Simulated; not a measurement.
CH₆AlBBrN, SMILES N[CH2][AlH][BH]Br, energies of removing a hydrogen

Program: an electronic-structure code through its Python package.

`ch6albbrn.py`
```python
"""Cost of removing each kind of hydrogen from CH6AlBBrN, fragments frozen."""

import dft as az
from ase import Atoms


def total_energy(molecule, charge=0, unpaired=0):
    calc = (
        molecule.calculation()
        .basis(gaussian="cc-pVDZ")
        .functional("r2scan0")
    )
    if charge:
        calc = calc.charge(charge)
    if unpaired:
        calc = calc.spin("collinear", total=unpaired)
    report = calc.run().report
    if report["published_state_doubts"]:
        print("  doubts:", report["published_state_doubts"])
    return report["free_energy_ev"]

def without(molecule, index):
    rest = az.Crystal.molecule()
    for i, site in enumerate(molecule.cartesian_sites):
        if i != index:
            rest = rest.atom(site.symbol, site.position_ang)
    return rest

atoms = Atoms(["N", "C", "Al", "B", "Br", "H", "H", "H", "H", "H", "H"], positions=[
    [-0.6562, 1.5114, 1.4112],
    [-0.6196, 0.9285, 0.0851],
    [0.3698, -0.7803, 0.1925],
    [0.7661, -1.9134, -1.4911],
    [1.7143, -3.6465, -1.3896],
    [-1.3182, 2.4141, 1.3073],
    [0.2728, 1.9111, 1.6607],
    [-1.5971, 0.716, -0.2943],
    [-0.1065, 1.6293, -0.591],
    [0.9952, -1.264, 1.6323],
    [0.2447, -1.5633, -2.5027],
])
ch6albbrn = az.Crystal.molecule_from_ase(atoms)

whole = total_energy(ch6albbrn, 0)
hydrogen = total_energy(az.Crystal.molecule().atom("H", (0, 0, 0)), 0, 1)
print(f"E(molecule) = {whole:.5f} eV, E(H) = {hydrogen:.5f} eV")
for index in [6, 8, 9]:
    radical = total_energy(without(ch6albbrn, index), 0, 1)
    print(f"H{index}: homolysis {(radical + hydrogen - whole):.3f} eV")
    anion = total_energy(without(ch6albbrn, index), -1)
    print(f"H{index}: loss of a proton {(anion - whole):.3f} eV")
```

```console
$ python ch6albbrn.py
E(molecule) = -79938.91838 eV, E(H) = -13.58463 eV
H6: homolysis 4.232 eV
H6: loss of a proton 17.511 eV
H8: homolysis 3.858 eV
H8: loss of a proton 16.554 eV
H9: homolysis 3.554 eV
H9: loss of a proton 16.711 eV
```

Reading the output:
- Total energies depend on the basis set; only differences at equal settings carry meaning.
- The geometry is a force-field or estimated start, not a minimum of this method, and the basis set is short of its limit. All parts are taken at fixed geometry, without zero-point energy.
- The spin-orbit lowering of heavy atoms is left out.
- Anions want diffuse functions, which this basis lacks.
- Timing: 2.7 min on 1 thread of Arm Neoverse V1, with other jobs on the host, peak memory 0.53 GiB.

(Lines on the test bed's own set-up are left out of the output.)
